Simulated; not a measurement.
**AlFe (Pm-3m): magnetic orders compared**

One table from this session's results is given with a row withheld; the runs are named, their logs left out.

Computed with an electronic-structure code (DFT r²SCAN, scalar-relativistic, plane waves, PAW, unless a step's input says otherwise).

### The starting structure

It takes space group Pm-3m (No. 221, cubic). The conventional cell has a = 2.850 Å, b = 2.850 Å, c = 2.850 Å, α = 90.00°, β = 90.00°, γ = 90.00°. Al (site symmetry m-3m) is surrounded by 8 Fe at 2.47 Å. Fe (site symmetry m-3m) is surrounded by 8 Al at 2.47 Å.

Structure file:

```
Al Fe
1.0
     2.85006    0.00000    0.00000
     0.00000    2.85006    0.00000
     0.00000    0.00000    2.85006
Al Fe
1 1
Direct
  0.00000 0.00000 0.00000
  0.50000 0.50000 0.50000
```

This cell comes from an earlier session at r²SCAN: 11.575 Å³/atom at 0.00 GPa, on a 16×16×16 mesh.

Set-up of the first run:

Contents of input.yaml:

```yaml
crystal:
  lattice:
    - [0.0, 2.8500604101, 2.8500604101]
    - [2.8500604101, 0.0, 2.8500604101]
    - [2.8500604101, 2.8500604101, 0.0]
  atoms:
    - { symbol: Al, position: [0.0, 0.0, 0.0] }
    - { symbol: Fe, position: [0.25, 0.25, 0.25], spin: 2.5 }
    - { symbol: Al, position: [0.5, 0.5, 0.5] }
    - { symbol: Fe, position: [0.75, 0.75, 0.75], spin: 2.5 }
basis:
  ecutwfc: 500
  ecutrho_ratio: 4
kpoints:
  mp_grid: { grid: [10, 10, 10] }
hamiltonian:
  xc: r2scan
scf:
  occupations: { method: gaussian, width: 0.05 }
  lower_state_search: "off"
output:
  forces: true
  stress: true
  eigenvalues: true
  populations: true
magnetization:
  spin_polarized: true
```

Started as:

```sh
> dft run input.yaml --threads 2 --pin off --max-ram 5120MiB --backend cpu --events-out ev --progress --plain --runs-dir out
```

Among the steps run: Ferromagnetic, larger cell; Antiferromagnetic, propagation vector (1/2, 1/2, 1/2); Antiferromagnetic, propagation vector (0, 1/2, 1/2); Antiferromagnetic, propagation vector (0, 0, 1/2); No spin polarisation.

One table of the session follows, with a row left open; its other results are not shown here.

```
                                                order  above the lowest (meV/atom)  largest moment (μB)  pressure (GPa)
                                        ferromagnetic                            ?                    ?               ?
antiferromagnetic, propagation vector (1/2, 1/2, 1/2)                         66.4                 1.45             7.5
  antiferromagnetic, propagation vector (0, 1/2, 1/2)                          0.0                 1.91            10.1
    antiferromagnetic, propagation vector (0, 0, 1/2)                         33.8                 1.67             7.1
                                 no spin polarisation                         80.5                 0.00            -1.5
```

Estimate the missing values for ferromagnetic.

**Answer.** above the lowest (meV/atom): 39.6; largest moment (μB): 0.84; pressure (GPa): 0.0. In the column «above the lowest (meV/atom)» it lies between antiferromagnetic, propagation vector (0, 0, 1/2) (33.8) and antiferromagnetic, propagation vector (1/2, 1/2, 1/2) (66.4).

The first row is the run of the earlier session that started with parallel moments (-2513.2607 eV/atom). A larger cell is measured against the parallel state in that same cell where that was run, so that mesh errors cancel.

The work goes on in this order: antiferromagnetic, propagation vector (0, 1/2, 1/2), the lowest.

Caveats from the session: Only these orders were tried, at zero temperature; the one found in experiment may not be among them. Warnings in the runs' records: stability check not made.

Wall-clock times, where recorded: r2SCAN single point (8 runs, 2 to 4 atoms), 10 s to 9 min each; r2SCAN cell relaxation (4 atoms), 20 min. They ran on 2 threads of AMD EPYC (Zen 3). This isn't a like-for-like benchmark. The hosts were shared, and the program was a development build.
